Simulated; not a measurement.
**Cl₃H₄NSi (built from SMILES Cl[SiH](Cl)Cl.N): search for a transition state**

Is there a first-order saddle for this four-centre ligand exchange, which should form Si1–N7, H2–H6 and break Si1–H2, H6–N7, and which two structures does it connect?

Program: an electronic-structure code, Gaussian basis. Level of theory: PBE0-D4, def2-SVP first, then def2-TZVP. These are calculated values, not measurements.

152 further runs of the same task are left out: 152 set aside as unsound or not needed.

## Step 1: The starting structure

The guess: 9 atoms, charge 0, spin multiplicity 1.

Atoms are counted from 1 here; the program's logs count them from 0.

Bond lengths: Si1–Cl3 2.018 Å, Si1–Cl4 2.019 Å, Si1–Cl5 2.088 Å, Si1–N7 1.866 Å, H6–N7 1.286 Å, N7–H8 1.017 Å, N7–H9 1.017 Å. Angles: Cl3–Si1–Cl4 123.0°, Cl3–Si1–Cl5 100.2°, Cl3–Si1–N7 115.1°, Cl4–Si1–Cl5 100.3°, Cl4–Si1–N7 114.9°, Cl5–Si1–N7 95.7°, Si1–N7–H6 83.1°, Si1–N7–H8 114.5°, Si1–N7–H9 115.0°, H6–N7–H8 118.3°, H6–N7–H9 119.1°, H8–N7–H9 106.1°.

Coordinates:

```
Si   -0.4697    0.6124   -0.1489
H    -1.2410   -1.2872   -0.0792
Cl   -1.0818    0.6726   -2.0709
Cl   -1.6827    1.0423    1.4062
Cl    0.7918    2.2753   -0.1090
H    -0.1113   -1.4730    0.1314
N     0.8644   -0.6396    0.2181
H     1.3171   -0.5201    1.1210
H     1.6133   -0.6826   -0.4686
```

Distances that are to change: Si1–N7 1.87 Å, H2–H6 1.16 Å, Si1–H2 2.05 Å, H6–N7 1.29 Å.

## Step 2: Constrained relaxation of the guess

Input file hold/in.yaml:

```yaml
crystal:
  periodic: [false, false, false]
  atoms:
    - {symbol: Si, position_ang: [-0.469700, 0.612400, -0.148900]}
    - {symbol: H, position_ang: [-1.241000, -1.287200, -0.079200]}
    - {symbol: Cl, position_ang: [-1.081800, 0.672600, -2.070900]}
    - {symbol: Cl, position_ang: [-1.682700, 1.042300, 1.406200]}
    - {symbol: Cl, position_ang: [0.791800, 2.275300, -0.109000]}
    - {symbol: H, position_ang: [-0.111300, -1.473000, 0.131400]}
    - {symbol: N, position_ang: [0.864400, -0.639600, 0.218100]}
    - {symbol: H, position_ang: [1.317100, -0.520100, 1.121000]}
    - {symbol: H, position_ang: [1.613300, -0.682600, -0.468600]}
basis:
  gaussian: {orbitals: def2-SVP}
hamiltonian: {xc: pbe0, dispersion: d4}
relax: {f_tol: 0.04, max_steps: 150, escape_saddle: false, constraints: [{distance: [0, 6]}, {distance: [1, 5]}, {distance: [0, 1]}, {distance: [5, 6]}]}
```

The run is started by

```
$ dft run in.yaml --threads 8 --pin off --events-out ev --progress --plain --max-ram 19148MiB
```

Further steps of the session: Force constants to start from; Saddle search in the small basis; Saddle search in triple zeta; Vibrations at the point found; Relaxing after a step of 0.30 Å one way along the mode; Relaxing after a step of 0.30 Å the other way along the mode.

What does the calculation give? Wanted: imaginary mode; barrier from the start side; barrier from the end side; energy of the step; pairs that change; zero-point energy at the saddle.

The runs gave:

| quantity | value |
| --- | --- |
| imaginary mode | 1471i cm⁻¹ |
| barrier from the start side | 167.9 kJ/mol |
| barrier from the end side | 195.2 kJ/mol |
| energy of the step | -27.4 kJ/mol |
| pairs that change | Si1–N7 tightened, H2–H6 formed, Si1–H2 broken, H6–N7 broken |
| zero-point energy at the saddle | 1.274 eV |

What this shows: One imaginary mode, 1471i cm⁻¹, makes this a first-order saddle. The two relaxations end on the structures that were planned. At PBE0-D4/def2-TZVP the electronic barrier is 167.9 kJ/mol, about 68 kT at 298 K, and the step runs 27.4 kJ/mol downhill. With so stiff a mode tunnelling counts: Wigner's rough correction is a factor of 3.1 at 298 K. These are plain relaxations, not an intrinsic reaction coordinate. The ends are the nearest minima, not always the lowest complexes.

Timing: 160 of the runs behind this (inputs of 2 to 9 atoms) took 0.15 s to 5.4 min of wall time each (median 5 s), on 8 threads of Intel Xeon at 2.5 GHz. Among them: PBE0-D4/def2-SVP (5 runs, 9 atoms), 1.9 s to 2.8 min each; PBE0-D4/def2-TZVP relaxation (4 runs, 2 to 7 atoms), 0.3 to 50 s each; PBE0-D4/def2-TZVP vibrational analysis (7 runs, 2 to 9 atoms), 0.5 s to 5.4 min each; PBE0-D4/def2-TZVP (2 runs, 9 atoms), 2.5 to 3.4 min each. Each time covers all that its run computed. The hosts were shared, and the program was a development build.
